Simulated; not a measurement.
# TaBr2: a trial structure relaxed, part 3 of 4

Aim: relax a trial structure of TaBr2 and see where it ends.

DFT PBE, scalar-relativistic, plane waves, PAW.

## (6) Final relaxation

The end of the coarse run is made exact in the group found at a tolerance of 0.06 Å and reduced to its primitive cell.

File input.yaml:

```yaml
crystal:
  lattice:
    - [3.7216432595, 0.0, 0.0]
    - [0.0, 3.7216432595, 0.0]
    - [0.0, 0.0, 6.6278586821]
  atoms:
    - { symbol: Ta, position: [0.5, 0.5, 0.0], spin: 1.53 }
    - { symbol: Br, position: [0.0, 0.0, 0.5], spin: -0.27 }
    - { symbol: Br, position: [0.0, 0.0, 0.0] }
basis:
  ecutwfc: 420
kpoints:
  mp_grid: { grid: [12, 12, 8] }
hamiltonian:
  xc: pbe
scf:
  occupations: { method: gaussian, width: 0.1 }
output:
  forces: true
  stress: true
  eigenvalues: true
  populations: true
magnetization:
  spin_polarized: true
relax:
  adjacent_minimum: "off"
  f_tol: 0.01
  max_steps: 80
  cell: { stress_tol: 0.05 }
```

On the command line:

```sh
> dft run input.yaml --threads 1 --pin off --max-ram 2560MiB --backend cpu --events-out ev --progress --plain --runs-dir out
```

Log:

```text
Warning: RAYON_NUM_THREADS=1 ignored (pool sized by the plan → 1); use --threads N
Engine: dft, aarch64-unknown-linux-gnu
Pseudopotentials: kind: paw
Pseudopotential: Ta, paw, valence charge 13, recommended cutoff 420 eV (normal), Ta.paw
Pseudopotential: Br, paw, valence charge 7, recommended cutoff 420 eV (normal), Br.paw
Functional definition: PBE
  parameter kappa = 0.804
  parameter beta = 0.06672455060314922
  exchange = pbe_x(kappa = kappa, mu = beta*pi^2/3)
  correlation = pbe_c(beta = beta)
Crystal: 3 atoms, lattice volume = 91.800 Å³
Basis set: ecut = 420 eV, 1791 PW (Γ), exchange–correlation on 50×50×90 points (8 copies of the dense FFT grid, shifted against one another)
Bands: 19, of which v1, the nominal top of the filled ones, is band 14 counted from 1 (13 counted from 0)
Symmetry: 16 space group operations
Space group: P4/mmm (ITA 123), of the structure as read, at distance tolerance 4.5e-5 Å
Magnetic group: BNS 123.339 (UNI 999), of the structure as read, at distance tolerance 4.5e-5 Å
k-points: 140 of 1152
Non-local potential: Ta, projectors of the file, l = 0: 3, l = 1: 2, l = 2: 2, l = 3: 1
Non-local potential: Br, projectors of the file, l = 0: 2, l = 1: 2, l = 2: 2
PAW form: soft (Blöchl's): semilocal exchange-correlation on the pseudo side does not see the compensation charge
PAW one-centre angular grid: Ta, 590 points (default); XC on 64 Gauss nodes
PAW one-centre angular grid: Br, 110 points (default); XC on 64 Gauss nodes
Initial density: superposition of atomic densities (chi_scale 0.1, normalization cell, long waves kept (reshape's long-wave potential 0.14 eV rms))
Starting moments: Σ|m| = 1.8 μB on 2 of 3 sites
Initial wavefunctions: pseudopotential atomic-orbital guess
Functional: x = pbe(κ = 0.804, μ = 0.2195149727645171), c = pbe(β = 0.06672455060314922)
SCF iter   1: F=—  HF=-15495.223566 eV  |F-HF|=—  |Δ(HF+E_count)|=         —  Δρ=3.00e-2 (↑3.00e-2 ↓2.41e-2)  dr2=5.83e0  dr2_m=5.46e-2  M=1.452 μB ∫|m|=2.042 μB  β_m=0.30  ethr=3.10e-3  ⟨swp⟩=6.1  Hψ=28864  notcnv=0
Mixer restart at iter 1: flushing history
preconditioner: auto → Kerker (q_TF=auto, 2.225 Å⁻¹)  [metal: Δε(μ)=0.003 eV  Ē_g=5.985 eV  σ=0.100 eV  W_gap=0.01  n_scr=16 (ndim 8)  ℏωp=16.0 eV  f_vac=0.020  D(μ)=6.52/eV (n_scr^D=66)]
spin=Collinear: Kerker preconditioning applied to the charge; magnetization (m = ρ↑ − ρ↓) channel mixes plain (no charge-response kernel on spin).
SCF iter   2: F=—  HF=-15495.166181 eV  |F-HF|=—  |Δ(HF+E_count)|=   5.74e-2  Δρ=2.02e-2 (↑2.02e-2 ↓1.55e-2)  dr2=2.68e0  dr2_m=3.35e-2  M=1.499 μB ∫|m|=2.113 μB  β_m=0.59  ethr=3.10e-3  ⟨swp⟩=3.0  Hψ=10760  notcnv=0  defer=121
SCF iter   3: F=—  HF=-15494.751846 eV  |F-HF|=—  |Δ(HF+E_count)|=   4.14e-1  Δρ=4.32e-3 (↑4.32e-3 ↓3.58e-3)  dr2=3.33e-2  dr2_m=5.95e-3  M=1.754 μB ∫|m|=2.297 μB  β_m=0.76  ethr=3.10e-3  ⟨swp⟩=3.1  Hψ=11389  notcnv=0  defer=126
SCF iter   4: F=—  HF=-15494.945812 eV  |F-HF|=—  |Δ(HF+E_count)|=         —  Δρ=4.63e-3 (↑4.63e-3 ↓4.26e-3)  dr2=1.12e-1  dr2_m=9.42e-3  M=2.044 μB ∫|m|=2.418 μB  β_m=0.76  ethr=1.23e-4  ⟨swp⟩=2.0  Hψ=10994  notcnv=0  defer=191
Mixer restart at iter 4: flushing history
SCF iter   5: F=—  HF=-15494.981534 eV  |F-HF|=—  |Δ(HF+E_count)|=   3.57e-2  Δρ=2.84e-3 (↑2.45e-3 ↓2.84e-3)  dr2=8.06e-2  dr2_m=2.78e-3  M=2.126 μB ∫|m|=2.489 μB  β_m=0.81  ethr=1.23e-4  ⟨swp⟩=2.0  Hψ=8479  notcnv=0  defer=202
SCF iter   6: F=—  HF=-15494.951988 eV  |F-HF|=—  |Δ(HF+E_count)|=   2.95e-2  Δρ=3.47e-3 (↑3.47e-3 ↓9.70e-4)  dr2=1.74e-2  dr2_m=2.92e-3  M=2.177 μB ∫|m|=2.711 μB  β_m=0.94  ethr=1.23e-4  ⟨swp⟩=2.2  Hψ=10659  notcnv=0  defer=219
SCF iter   7: F=—  HF=-15494.975006 eV  |F-HF|=—  |Δ(HF+E_count)|=   2.30e-2  Δρ=1.94e-3 (↑1.94e-3 ↓4.64e-4)  dr2=6.92e-3  dr2_m=9.89e-4  M=2.187 μB ∫|m|=2.759 μB  β_m=0.97  ethr=6.46e-5  ⟨swp⟩=2.0  Hψ=8043  notcnv=0  defer=218
SCF iter   8: F=—  HF=-15494.978660 eV  |F-HF|=—  |Δ(HF+E_count)|=   3.65e-3  Δρ=3.99e-4 (↑3.99e-4 ↓1.83e-4)  dr2=1.62e-4  dr2_m=5.22e-5  M=2.218 μB ∫|m|=2.789 μB  β_m=0.99  ethr=2.56e-5  ⟨swp⟩=2.0  Hψ=7285  notcnv=0  defer=224
SCF iter   9: F=—  HF=-15494.978870 eV  |F-HF|=—  |Δ(HF+E_count)|=   2.11e-4  Δρ=1.85e-4 (↑1.85e-4 ↓7.70e-5)  dr2=2.15e-5  dr2_m=1.16e-5  M=2.226 μB ∫|m|=2.798 μB  β_m=0.99  ethr=5.99e-7  ⟨swp⟩=2.2  Hψ=9318  notcnv=0  defer=220
SCF iter  10: F=—  HF=-15494.978909 eV  |F-HF|=—  |Δ(HF+E_count)|=   3.93e-5  Δρ=5.13e-5 (↑5.13e-5 ↓3.53e-5)  dr2=1.45e-5  dr2_m=7.62e-7  M=2.231 μB ∫|m|=2.803 μB  β_m=1.00  ethr=7.96e-8  ⟨swp⟩=2.1  Hψ=9060  notcnv=0  defer=220
SCF iter  11: F=—  HF=-15494.978911 eV  |F-HF|=—  |Δ(HF+E_count)|=   1.28e-6  Δρ=1.79e-5 (↑1.79e-5 ↓1.41e-5)  dr2=1.20e-6  dr2_m=1.22e-7  M=2.233 μB ∫|m|=2.805 μB  β_m=1.00  ethr=5.36e-8  ⟨swp⟩=2.0  Hψ=6534  notcnv=0  defer=220
SCF iter  12: F=—  HF=-15494.978911 eV  |F-HF|=—  |Δ(HF+E_count)|=   2.18e-7  Δρ=4.26e-6 (↑4.26e-6 ↓3.38e-6)  dr2=3.56e-8  dr2_m=6.88e-9  M=2.233 μB ∫|m|=2.806 μB  β_m=1.00  ethr=4.45e-9  ⟨swp⟩=2.2  Hψ=7450  notcnv=0  defer=220
SCF iter  13: F=—  HF=-15494.978911 eV  |F-HF|=—  |Δ(HF+E_count)|=   7.50e-8  Δρ=2.39e-6 (↑2.39e-6 ↓1.07e-6)  dr2=3.66e-8  dr2_m=1.02e-9  M=2.233 μB ∫|m|=2.806 μB  β_m=1.00  ethr=1.32e-10  ⟨swp⟩=2.0  Hψ=8924  notcnv=0  defer=220
SCF iter  14: F=-15494.978911 eV  HF=-15494.978911 eV  |F-HF|=3.30e-8  |Δ(HF+E_count)|=   1.33e-8  Δρ=2.36e-6 (↑2.36e-6 ↓6.18e-7)  dr2=3.80e-8  dr2_m=7.60e-10  M=2.233 μB ∫|m|=2.806 μB  ethr=1.32e-10  ⟨swp⟩=6.2  Hψ=20541  notcnv=0
SCF 1 converged in 14 iterations: F = -15494.978911 eV  dr2 = 3.80e-8
relax step   1: F+E_penalty+E_count = -15494.97891103 eV  Δ(F+E_penalty+E_count) = +0.000e0 eV  max|allowed force component| = 8.677e-29 eV/Å  Δτ_max = 0.0000 Å  P = +0.195 GPa  Ω = 91.800 Å³  (14 SCF iters, dr2 threshold 1.00e-7 eV, accepted)
Crystal: 3 atoms, lattice volume = 92.198 Å³
Initial density: handed on by an earlier stage of this run
Starting moments: Σ|m| = 1.8 μB on 2 of 3 sites; this step starts from the density that it was given
Initial wavefunctions: those handed on with the density
iter 1 solved again at ethr=3.46e-7 eV; its pass at ethr=3.10e-3 eV (dr2=9.35e-5 eV) is discarded
SCF iter   1: F=—  HF=-15494.979157 eV  |F-HF|=—  |Δ(HF+E_count)|=         —  Δρ=3.67e-4 (↑2.51e-4 ↓3.67e-4)  dr2=1.27e-4  dr2_m=7.16e-5  M=2.253 μB ∫|m|=2.828 μB  β_m=0.65  ethr=3.46e-7  ⟨swp⟩=3.3  Hψ=33439  notcnv=0
preconditioner: auto → none  [metal: Δε(μ)=0.010 eV  Ē_g=6.632 eV  σ=0.100 eV  W_gap=0.06  n_scr=8 (ndim 8)  ℏωp=15.9 eV  f_vac=0.019  D(μ)=5.29/eV (n_scr^D=46)]
SCF iter   2: F=—  HF=-15494.979217 eV  |F-HF|=—  |Δ(HF+E_count)|=   6.02e-5  Δρ=2.43e-4 (↑2.43e-4 ↓1.09e-4)  dr2=1.34e-4  dr2_m=2.18e-5  M=2.251 μB ∫|m|=2.833 μB  β_m=0.40  ethr=3.46e-7  ⟨swp⟩=2.1  Hψ=8464  notcnv=0
SCF iter   3: F=—  HF=-15494.979201 eV  |F-HF|=—  |Δ(HF+E_count)|=   1.62e-5  Δρ=1.48e-4 (↑1.18e-4 ↓1.48e-4)  dr2=1.28e-5  dr2_m=1.42e-5  M=2.254 μB ∫|m|=2.831 μB  β_m=0.44  ethr=3.46e-7  ⟨swp⟩=2.0  Hψ=7134  notcnv=0
SCF iter   4: F=—  HF=-15494.979217 eV  |F-HF|=—  |Δ(HF+E_count)|=   1.60e-5  Δρ=6.87e-5 (↑5.94e-5 ↓6.87e-5)  dr2=8.16e-7  dr2_m=3.31e-6  M=2.256 μB ∫|m|=2.833 μB  β_m=0.54  ethr=4.73e-8  ⟨swp⟩=2.3  Hψ=8186  notcnv=0
SCF iter   5: F=—  HF=-15494.979224 eV  |F-HF|=—  |Δ(HF+E_count)|=   7.35e-6  Δρ=1.94e-5 (↑1.93e-5 ↓1.94e-5)  dr2=1.78e-7  dr2_m=2.92e-7  M=2.257 μB ∫|m|=2.835 μB  β_m=0.62  ethr=3.02e-9  ⟨swp⟩=2.7  Hψ=9805  notcnv=0
SCF iter   6: F=—  HF=-15494.979225 eV  |F-HF|=—  |Δ(HF+E_count)|=   1.02e-6  Δρ=8.20e-6 (↑8.20e-6 ↓5.73e-6)  dr2=3.22e-8  dr2_m=3.55e-8  M=2.258 μB ∫|m|=2.835 μB  β_m=0.65  ethr=6.58e-10  ⟨swp⟩=2.3  Hψ=9121  notcnv=0
iter 7 did not close the SCF: its close was put off for a magnetic moment that had not settled (scf_convergence_deferred on its scf_iter line)
SCF iter   7: F=-15494.979225 eV  HF=-15494.979225 eV  |F-HF|=1.17e-7  |Δ(HF+E_count)|=   1.35e-7  Δρ=4.94e-6 (↑4.94e-6 ↓1.05e-6)  dr2=1.30e-7  dr2_m=4.14e-9  M=2.259 μB ∫|m|=2.836 μB  β_m=0.74  ethr=1.19e-10  ⟨swp⟩=3.0  Hψ=20436  notcnv=0
SCF iter   8: F=-15494.979225 eV  HF=-15494.979225 eV  |F-HF|=8.80e-8  |Δ(HF+E_count)|=   2.01e-9  Δρ=4.39e-6 (↑4.39e-6 ↓6.51e-7)  dr2=9.67e-8  dr2_m=3.28e-9  M=2.259 μB ∫|m|=2.836 μB  ethr=1.19e-10  ⟨swp⟩=2.0  Hψ=14185  notcnv=0
SCF 2 converged in 8 iterations: F = -15494.979225 eV  dr2 = 9.67e-8
relax step   2: F+E_penalty+E_count = -15494.97922500 eV  Δ(F+E_penalty+E_count) = -3.140e-4 eV  max|allowed force component| = 7.100e-30 eV/Å  Δτ_max = 0.0000 Å  P = +0.048 GPa  Ω = 92.198 Å³  energy of the carried Pulay correction = -4.443e-5 eV  (8 SCF iters, dr2 threshold 1.74e-7 eV, accepted)
Crystal: 3 atoms, lattice volume = 92.352 Å³
Basis set: ecut = 420 eV, 1799 PW (Γ), exchange–correlation on 50×50×90 points (8 copies of the dense FFT grid, shifted against one another)
iter 1 solved again at ethr=4.02e-8 eV; its pass at ethr=3.10e-3 eV (dr2=1.08e-5 eV) is discarded
SCF iter   1: F=—  HF=-15494.979235 eV  |F-HF|=—  |Δ(HF+E_count)|=         —  Δρ=1.06e-4 (↑8.26e-5 ↓1.06e-4)  dr2=8.67e-6  dr2_m=6.57e-6  M=2.263 μB ∫|m|=2.843 μB  β_m=0.65  ethr=4.02e-8  ⟨swp⟩=3.3  Hψ=33374  notcnv=0
preconditioner: auto → none  [metal: Δε(μ)=0.011 eV  Ē_g=6.628 eV  σ=0.100 eV  W_gap=0.06  n_scr=8 (ndim 8)  ℏωp=15.9 eV  f_vac=0.019  D(μ)=5.24/eV (n_scr^D=46)]
SCF iter   2: F=—  HF=-15494.979239 eV  |F-HF|=—  |Δ(HF+E_count)|=   3.96e-6  Δρ=6.52e-5 (↑6.52e-5 ↓3.22e-5)  dr2=6.83e-6  dr2_m=1.87e-6  M=2.263 μB ∫|m|=2.845 μB  β_m=0.45  ethr=3.21e-8  ⟨swp⟩=2.1  Hψ=8389  notcnv=0
SCF iter   3: F=—  HF=-15494.979239 eV  |F-HF|=—  |Δ(HF+E_count)|=   3.05e-7  Δρ=3.69e-5 (↑2.57e-5 ↓3.69e-5)  dr2=1.51e-6  dr2_m=7.55e-7  M=2.264 μB ∫|m|=2.844 μB  β_m=0.44  ethr=2.53e-8  ⟨swp⟩=2.1  Hψ=7030  notcnv=0
SCF iter   4: F=—  HF=-15494.979239 eV  |F-HF|=—  |Δ(HF+E_count)|=   4.24e-7  Δρ=2.14e-5 (↑1.57e-5 ↓2.14e-5)  dr2=1.40e-7  dr2_m=2.85e-7  M=2.264 μB ∫|m|=2.845 μB  β_m=0.52  ethr=5.60e-9  ⟨swp⟩=2.3  Hψ=7303  notcnv=0
SCF iter   5: F=—  HF=-15494.979240 eV  |F-HF|=—  |Δ(HF+E_count)|=   3.50e-7  Δρ=8.45e-6 (↑6.83e-6 ↓8.45e-6)  dr2=3.39e-8  dr2_m=4.72e-8  M=2.264 μB ∫|m|=2.845 μB  β_m=0.58  ethr=5.19e-10  ⟨swp⟩=2.3  Hψ=8991  notcnv=0
SCF iter   6: F=—  HF=-15494.979240 eV  |F-HF|=—  |Δ(HF+E_count)|=   7.56e-8  Δρ=2.92e-6 (↑2.92e-6 ↓2.78e-6)  dr2=3.12e-9  dr2_m=6.34e-9  M=2.264 μB ∫|m|=2.845 μB  β_m=0.72  ethr=1.25e-10  ⟨swp⟩=2.0  Hψ=8810  notcnv=0
SCF iter   7: F=-15494.979240 eV  HF=-15494.979240 eV  |F-HF|=2.11e-9  |Δ(HF+E_count)|=   1.78e-8  Δρ=8.16e-7 (↑8.16e-7 ↓3.31e-7)  dr2=2.60e-9  dr2_m=1.75e-10  M=2.264 μB ∫|m|=2.845 μB  ethr=1.16e-11  ⟨swp⟩=3.0  Hψ=21182  notcnv=0
SCF 3 converged in 7 iterations: F = -15494.979240 eV  dr2 = 2.60e-9
relax step   3: F+E_penalty+E_count = -15494.97923970 eV  Δ(F+E_penalty+E_count) = -1.470e-5 eV  max|allowed force component| = 9.760e-29 eV/Å  Δτ_max = 0.0000 Å  P = +0.009 GPa  Ω = 92.352 Å³  energy of the carried Pulay correction = -6.134e-5 eV  (7 SCF iters, dr2 threshold 8.70e-9 eV, accepted)
Initial wavefunctions: pseudopotential atomic-orbital guess (no wavefunctions were taken with the density)
iter 1 solved again at ethr=2.75e-7 eV; its pass at ethr=3.10e-3 eV (dr2=7.41e-5 eV) is discarded
SCF iter   1: F=—  HF=-15494.979182 eV  |F-HF|=—  |Δ(HF+E_count)|=         —  Δρ=3.51e-5 (↑3.51e-5 ↓2.75e-5)  dr2=7.98e-8  dr2_m=1.29e-8  M=2.264 μB ∫|m|=2.845 μB  β_m=0.65  ethr=2.75e-7  ⟨swp⟩=4.1  Hψ=46843  notcnv=0
SCF iter   2: F=—  HF=-15494.979285 eV  |F-HF|=—  |Δ(HF+E_count)|=   1.03e-4  Δρ=1.23e-5 (↑1.23e-5 ↓9.62e-6)  dr2=1.75e-8  dr2_m=1.79e-9  M=2.264 μB ∫|m|=2.845 μB  β_m=0.61  ethr=2.96e-10  ⟨swp⟩=3.3  Hψ=11129  notcnv=0
SCF iter   3: F=—  HF=-15494.979299 eV  |F-HF|=—  |Δ(HF+E_count)|=   1.37e-5  Δρ=3.27e-6 (↑3.27e-6 ↓2.36e-6)  dr2=2.13e-8  dr2_m=4.60e-10  M=2.264 μB ∫|m|=2.845 μB  β_m=0.48  ethr=6.47e-11  ⟨swp⟩=2.0  Hψ=8170  notcnv=0
SCF iter   4: F=—  HF=-15494.979299 eV  |F-HF|=—  |Δ(HF+E_count)|=   7.49e-7  Δρ=5.24e-7 (↑5.24e-7 ↓3.97e-7)  dr2=3.21e-10  dr2_m=7.16e-11  M=2.264 μB ∫|m|=2.845 μB  β_m=0.46  ethr=6.47e-11  ⟨swp⟩=2.0  Hψ=6754  notcnv=0
SCF iter   5: F=—  HF=-15494.979302 eV  |F-HF|=—  |Δ(HF+E_count)|=   2.10e-6  Δρ=2.23e-7 (↑2.23e-7 ↓2.06e-7)  dr2=5.76e-11  dr2_m=2.40e-11  M=2.264 μB ∫|m|=2.845 μB  β_m=0.61  ethr=1.19e-12  ⟨swp⟩=3.1  Hψ=9689  notcnv=0
SCF iter   6: F=—  HF=-15494.979302 eV  |F-HF|=—  |Δ(HF+E_count)|=  3.77e-10  Δρ=1.20e-7 (↑1.20e-7 ↓1.11e-7)  dr2=8.66e-12  dr2_m=9.28e-12  M=2.264 μB ∫|m|=2.845 μB  β_m=0.70  ethr=1.00e-12  ⟨swp⟩=2.2  Hψ=6602  notcnv=0
SCF iter   7: F=—  HF=-15494.979302 eV  |F-HF|=—  |Δ(HF+E_count)|=  6.73e-11  Δρ=7.84e-8 (↑7.84e-8 ↓4.92e-8)  dr2=4.41e-11  dr2_m=1.41e-12  M=2.264 μB ∫|m|=2.845 μB  β_m=0.80  ethr=1.00e-12  ⟨swp⟩=1.8  Hψ=5810  notcnv=0
SCF iter   8: F=-15494.979302 eV  HF=-15494.979302 eV  |F-HF|=7.28e-12  |Δ(HF+E_count)|=    0.00e0  Δρ=3.41e-8 (↑3.41e-8 ↓2.34e-8)  dr2=4.11e-12  dr2_m=3.16e-13  M=2.264 μB ∫|m|=2.845 μB  ethr=1.00e-12  ⟨swp⟩=5.0  Hψ=22447  notcnv=0
SCF 4 converged in 8 iterations: F = -15494.979302 eV  dr2 = 4.11e-12
relax step   4: F+E_penalty+E_count = -15494.97930155 eV  Δ(F+E_penalty+E_count) = -6.185e-5 eV  max|allowed force component| = 9.756e-29 eV/Å  Δτ_max = 0.0000 Å  P = +0.009 GPa  Ω = 92.352 Å³  stress off target by 3.71e-2 GPa  SCF on the basis re-selected at this cell (its energy is not comparable with the rows above)  (8 SCF iters)
basis re-selected at this cell: Δ(F+E_penalty+E_count) = -6.185e-5 eV, ΔP = +0.000 GPa vs the last step (what re-selecting the basis moved, of the pressure what is left beyond the Pulay correction that the steps carried, after the strain that the cell walked since its last selection, with what the two solves' SCF thresholds leave and, on support functions, any second-order correction that the steps lacked; it is no measure of the basis error at this ecutwfc). This SCF's stress stands 3.71e-2 GPa from its target on what of the cell is left free (relax.cell.stress_tol is 5.00e-2 GPa) and its largest allowed force component is 9.76e-29 eV/Å (relax.f_tol is 1.00e-2 eV/Å): within both
SCF converged after 8 iterations
Magnetization: 2.2644 μB (14.6322 up, 12.3678 down)
Absolute magnetization: 2.8436 μB (∫|ρ↑−ρ↓|, with the PAW one-centre terms)
Spin contamination: 0.2891 ħ² per cell (⟨S²⟩ above its minimum at these occupations)
Per-site moments (μB) at R_I (Å): [(1.436435103380522, 1.0881264459170001), (-0.2555660394386297, 1.3686723982513018), (0.009236913608938037, 1.0881264459170001)]
Free energy (F): -15494.979302 eV
Harris-Foulkes:  -15494.979302 eV  (|F-HF|=7.28e-12)
Internal energy: -15494.953107 eV  (E = F + TS)
E sigma→0 (E₀):  -15494.966204 eV
Entropy (-TS):   -0.026194 eV (-8.731 meV/atom)
Fermi energy:    5.841249 eV
--- Per-component energies (eV) ---
  E_band       = -303.321308
  E_kinetic    = 632.232405
  E_local      = -1808.556926  (includes V_loc(G=0)·N_el)
  E_nonlocal   = 155.115732
  E_hartree    = 630.232608
  E_xc         = -743.844465
  E_vxc        = -406.638545  (∫ρ·V_xc dr)
  E_paw        = -12890.066165  (= ΣΔE_a)
  E_vpaw       = -135.939390  (= ΣTr[D̂ρ^β])
  E_aug_tail   = 0.000157  (compensation charges beyond the density's cutoff)
  E_ewald      = -1470.066454
  E_smearing   = -0.026194  (= −TS)
  E_closure    = -0.000000  (closes the sum)
  Σ components = -15494.979302   (vs F -15494.979302, Δ=0.00e0)
--- Forces (eV/Å), atoms counted from 1 ---
  atom   1  Ta    -0.00000000    -0.00000000    -0.00000000
  atom   2  Br    -0.00000000    -0.00000000     0.00000000
  atom   3  Br     0.00000000     0.00000000     0.00000000
  max |Σ_I F_I| component: 1.23e-28 eV/Å
--- Stress (GPa, compression-positive) ---
       -0.004311       0.000000       0.000000
        0.000000      -0.004311       0.000000
        0.000000       0.000000       0.037094
  P = ⅓ Tr σ = 0.0095 GPa (0.095 kbar)
--- Band table (eV; the first three rows and the last of 280) ---
  k-point 0 ↑: bands = ["-63.4216", "-30.1242", "-30.1242", "-30.0130", "-12.5137", "-7.3961", "-0.0886", "0.4207", "0.4207", "2.6013", "4.6303", "4.6424", "5.0877", "5.5532", "5.5532", "5.7463", "5.7997", "5.7997", "10.9384"]
  k-point 1 ↑: bands = ["-63.4216", "-30.1242", "-30.1242", "-30.0130", "-12.5129", "-7.4027", "-0.0253", "0.4214", "0.4214", "2.6015", "4.3306", "4.6303", "5.2982", "5.4917", "5.4917", "5.7737", "5.8642", "5.8642", "10.6324"]
  k-point 2 ↑: bands = ["-63.4216", "-30.1242", "-30.1242", "-30.0130", "-12.5111", "-7.4185", "0.1408", "0.4229", "0.4229", "2.6019", "3.8489", "4.6304", "5.3952", "5.3952", "5.4958", "5.8735", "5.9677", "5.9677", "10.1234"]
  k-point 139 ↓: bands = ["-62.6537", "-29.2494", "-29.2494", "-28.6361", "-12.0090", "-7.2330", "-0.9519", "-0.9519", "1.2122", "3.7804", "3.7804", "4.6312", "6.1787", "6.1787", "6.6153", "7.8684", "7.9179", "8.0226", "11.3943"]
--- Relaxed structure (3 steps of the walk, 3 accepted, 1 SCFs on fresh bases) ---
  F+E_penalty+E_count = -15494.97930155 eV   max|allowed force component| = 9.756e-29 eV/Å   (the final SCF, on the basis selected at the relaxed cell)
  cell:  # Å, volume = 92.3520 Å³
    - [3.7305289148912864, 1.3902803111659842e-34, 0.0]
    - [1.3902803111659842e-34, 3.7305289148912864, 0.0]
    - [0.0, 0.0, 6.635987385460859]
  atoms:
    - { symbol: Ta, position: [0.5, 0.5, 0.0] }
    - { symbol: Br, position: [-2.752558674133167e-34, -3.019560234628949e-35, 0.5000000000000001] }
    - { symbol: Br, position: [-4.359621694404308e-35, -1.7258239667377175e-35, 0.0] }
--- Löwdin populations: 3 sites ---
  site symbol       q [e]    m [muB]
     0     Ta     12.6015     2.5194
     1     Br      7.4531    -0.2804
     2     Br      6.7743    -0.0331
  spilling = 0.006339 (of n_electrons = 27.000000)
```

It took 2.4 min on 1 thread of Arm Neoverse V2, shared host; peak memory 0.63 GiB.

The steps of the relaxation:

| step | E - E(step 1) (eV/cell) | largest force component (eV/Å) | pressure (GPa) | volume (Å³) |
| --- | --- | --- | --- | --- |
| 1 | 0.0000 | 0.0000 | 0.19 | 91.80 |
| 2 | -0.0003 | 0.0000 | 0.05 | 92.20 |
| 3 | -0.0003 | 0.0000 | 0.01 | 92.35 |
| 4 | -0.0004 | 0.0000 | 0.01 | 92.35 |

Step 1 is the start. Step 4 repeats the geometry before it on a plane-wave basis chosen anew for that cell, so its energy need not be comparable with the rows above.

|  | before | after | change |
| --- | --- | --- | --- |
| a (Å) | 3.722 | 3.731 | +0.2 % |
| b (Å) | 3.722 | 3.731 | +0.2 % |
| c (Å) | 6.628 | 6.636 | +0.1 % |
| volume (Å³/atom) | 30.60 | 30.78 | +0.6 % |
| shortest distance (Å) | 2.632 | 2.638 | +0.2 % |
| space group (0.01 Å) | P4/mmm | P4/mmm | same |

The run keeps the 16 symmetry operations of the start, so it could not have lowered the symmetry.

Per atom:

```
atom  moment in the atom's sphere (μB)  Löwdin electrons
 Ta1                              1.44             12.60
 Br2                             -0.26              7.45
 Br3                              0.01              6.77
```

The Löwdin counts miss 0.17 of the 27 electrons, which the atomic orbitals do not span, so they are no charges.

(Part 3 of 4 ends here.)
